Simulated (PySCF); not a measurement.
# One shape, several levels: doublet SiH3Br+

Wanted: a comparison of 4 runs (UHF/STO-3G, U-wB97M-V/def2-TZVP, UB2PLYP/def2-TZVP, UM06-2X/def2-TZVP) of doublet SiH3Br+. The job is set up through a Python script.

Program for the calculation: PySCF 2.14.0.

1 further run of the same task is left out (set aside as unsound or not needed).

## (1) The system as given

The species is SiH3Br+ (5 atoms), meant as a doublet with charge +1. SMILES of the parent species: `[SiH3]Br`. The shape is that of a PBE0-D4/def2-TZVP optimisation. That shape belongs to the parent species and isn't relaxed for this state.

Bond lengths: Si1–Br2 2.219 Å, Si1–H3 1.481 Å, Si1–H4 1.481 Å, Si1–H5 1.481 Å. Angles: Br2–Si1–H3 108.4°, Br2–Si1–H4 108.4°, Br2–Si1–H5 108.4°, H3–Si1–H4 110.5°, H3–Si1–H5 110.5°, H4–Si1–H5 110.5°.

## (2) A single-point energy at UHF/STO-3G (run 1)

Contents of start.xyz:

```xyz
5
BrH3Si
Si    -0.147420     0.056100    -0.043220
Br     1.853020    -0.705130     0.543250
H     -1.064550    -0.105170     1.107850
H     -0.625550    -0.731350    -1.202270
H     -0.015510     1.485560    -0.405610
```

Contents of input.py:

```python
from pyscf import gto

system = gto.Mole()
system.atom = 'start.xyz'
system.max_memory = 1860
system.charge = 1
system.spin = 1
system.basis = 'sto-3g'
system.verbose = 4
system.build()

hf = system.UHF()
hf.conv_tol = 1e-10
hf.kernel()
if not hf.converged:
    hf = hf.newton().run(hf.mo_coeff, hf.mo_occ)

etot = hf.e_tot
print('Final energy', etot)
```

Started as:

```
$ OMP_NUM_THREADS=1 python input.py
```

Standard output:

```text
PySCF version 2.14.0

[... 39 lines left out ...]
WARN: beta  nocc = 25  HOMO -0.460662048465466 >= LUMO -0.460659617678521
[... 62 lines left out ...]
converged SCF energy = -2831.77363483705  <S^2> = 0.75226803  2S+1 = 2.0022667
Final energy -2831.773634837055
```

It took 0.95 s on 1 thread of Arm Neoverse V1, shared host; peak memory 0.12 GiB.

## (3) A single-point energy at U-wB97M-V/def2-TZVP (run 2)

Contents of job.py:

```python
from pyscf import gto, dft

mol = gto.M(
    atom=[
    ('Si', (-0.147420, 0.056100, -0.043220)),
    ('Br', (1.853020, -0.705130, 0.543250)),
    ('H', (-1.064550, -0.105170, 1.107850)),
    ('H', (-0.625550, -0.731350, -1.202270)),
    ('H', (-0.015510, 1.485560, -0.405610)),
],
    spin=1,
    verbose=3,
    charge=1,
    basis='def2-tzvp',
    max_memory=1860,
)

ks = dft.UKS(mol, xc='wb97m-v')
ks.conv_tol = 1e-10
ks.nlcgrids.level = 1
ks.grids.level = 5
ks.kernel()
if not ks.converged:
    ks = ks.newton().run(ks.mo_coeff, ks.mo_occ)

e_final = ks.e_tot
print('E(%s) = %.9f' % ('WB97M-V', e_final))
```

Started as:

```
$ OMP_NUM_THREADS=1 python job.py
```

Standard output:

```text
WARN: HOMO -0.353134464542383 >= LUMO -0.353134464542384

converged SCF energy = -2864.91676485589  <S^2> = 0.75457684  2S+1 = 2.0045716
E(WB97M-V) = -2864.916764856
```

Wall time 2.1 min (1 thread of Arm Neoverse V1, shared host); peak memory 0.58 GiB.

Run 3 isn't shown in full; the table further down has it.

## (4) The energy at UM06-2X/def2-TZVP (run 4)

Changes to start.xyz since step 2:

```diff
@@ -1,3 +1,3 @@
 5
-BrH3Si
+
 Si    -0.147420     0.056100    -0.043220
```

Contents of run.py:

```python
from pyscf import gto, dft

mol = gto.M(
    atom='start.xyz',
    spin=1,
    charge=1,
    basis='def2-tzvp',
    verbose=3,
    max_memory=1860,
)

mf = dft.UKS(mol, xc='m06-2x')
mf.conv_tol = 1e-10
mf.grids.level = 5
mf.kernel()
if not mf.converged:
    mf = mf.newton().run(mf.mo_coeff, mf.mo_occ)

etot = mf.e_tot
print('E = %.10f Eh' % etot)
```

Started as:

```
$ OMP_NUM_THREADS=1 python run.py
```

Standard output:

```text
converged SCF energy = -2865.10340818018  <S^2> = 0.75619771  2S+1 = 2.0061881
E = -2865.1034081802 Eh
```

It took 80 s on 1 thread of Arm Neoverse V1, shared host; peak memory 0.58 GiB.

## (5) The series

```tsv
run	level	integration grid	nlc grid	energy (Eh)	HOMO energy (eV)	LUMO energy (eV)	⟨S²⟩	wall time
1	UHF/STO-3G	–	–	-2831.773635	-17.19	-6.85	0.752	0.95 s
2	U-wB97M-V/def2-TZVP	5	1	-2864.916765	-17.47	-11.16	0.755	2.1 min
3	UB2PLYP/def2-TZVP	5	–	-2864.583101	-16.41	-11.83	0.757	38 s
4	UM06-2X/def2-TZVP	5	–	-2865.103408	-16.44	-11.99	0.756	80 s
```

## (6) Results

| quantity | value |
| --- | --- |
| run 4: total energy | -2865.10341 Eh |
| run 4: HOMO energy (highest over α and β) | -16.44 eV |
| run 4: LUMO energy (lowest over α and β) | -11.99 eV |
| run 4: ⟨S²⟩ | 0.756 |

Totals of different functionals can't be ranked against each other. In run 1 the basis is minimal, so the values are rough. All runs together took 4.1 min, the longest 2.1 min.
